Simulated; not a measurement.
Debugging vertical energies of changing the electron count of C₂H₆Al₂Sn, SMILES C#[C][AlH][SnH2][AlH2] (unnamed code's Python interface).

Script `ip_c2h6al2sn.py`:
```python
"""Vertical ionisation energy of C2H6Al2Sn."""

import dft as az
from ase import Atoms

params = {
    "basis_set": "def2-TZVP",
    "xc": "PBE0",
    "vdw": "d4",
}


def energy_of(molecule, charge=0, unpaired=0):
    calc = (
        molecule.calculation()
        .basis(gaussian=params["basis_set"])
        .functional(params["xc"], dispersion=params["vdw"])
    )
    if charge:
        calc = calc.charge(charge)
    if unpaired:
        calc = calc.spin("collinear", total=unpaired)
    return calc.run(cores=2, threads=1, backend="cpu").report["free_energy_ev"]


def main() -> None:
    atoms = Atoms(["C", "C", "Al", "Sn", "Al", "H", "H", "H", "H", "H", "H"], positions=[
        (0.3101, 3.2303, 0.9784),
        (0.6697, 2.1403, 1.0009),
        (1.3005, 0.3213, 1.0422),
        (-0.1896, -1.6582, 0.373),
        (-1.097, -1.2695, -2.1127),
        (-0.1004, 4.2851, 0.9342),
        (2.8735, 0.0292, 1.477),
        (0.6443, -3.1685, 0.4644),
        (-1.6361, -1.693, 1.4999),
        (-0.6072, 0.0308, -2.8728),
        (-2.1025, -2.3048, -2.7639),
    ])
    molecule = az.Crystal.molecule_from_ase(atoms)

    # delta-SCF style differences, no relaxation
    parent = energy_of(molecule, 0, 0)
    cation = energy_of(molecule, 1, 1)
    print(f"E(N)   = {parent:.5f} eV")
    print(f"E(N-1) = {cation:.5f} eV  (1 unpaired)")
    print(f"vertical ionisation energy {cation - parent:.3f} eV")


if __name__ == "__main__":
    main()
```

`python ip_c2h6al2sn.py` gives:
```text
Traceback (most recent call last):
  File "ip_c2h6al2sn.py", line 51, in <module>
    main()
    ~~~~^^
  File "ip_c2h6al2sn.py", line 43, in main
    parent = energy_of(molecule, 0, 0)
  File "ip_c2h6al2sn.py", line 23, in energy_of
    return calc.run(cores=2, threads=1, backend="cpu").report["free_energy_ev"]
           ~~~~~~~~^^^^^^^^^^^^^^^^^^^^^^^^^^^^^^^^^^^
TypeError: Calculation.run() got an unexpected keyword argument 'cores'
```

What is wrong, and how is it mended?

The fault: run() has no such keyword. Mended:

```diff
--- before
+++ after
@@ -22,3 +22,3 @@
         calc = calc.spin("collinear", total=unpaired)
-    return calc.run(cores=2, threads=1, backend="cpu").report["free_energy_ev"]
+    return calc.run(threads=1, backend="cpu").report["free_energy_ev"]
```

With that change:

Running `python ip_c2h6al2sn.py` prints:
```text
E(N)   = -21186.88635 eV
E(N-1) = -21178.43580 eV  (1 unpaired)
vertical ionisation energy 8.451 eV
```

Reading the output:
- Total energies depend on the basis set; only differences at equal settings carry meaning.
- The geometry is a force-field or estimated start, not a minimum of this method, and the basis set is short of its limit. All parts are taken at fixed geometry, without zero-point energy. At an unrelaxed start these energies can be a whole eV from those at the minimum, and a small affinity can change sign.
- def2 sets replace the cores of elements past krypton by effective core potentials.
- The whole script took 45 s on 1 thread of Arm Neoverse V1, with other jobs on the host, peak memory 0.85 GiB.
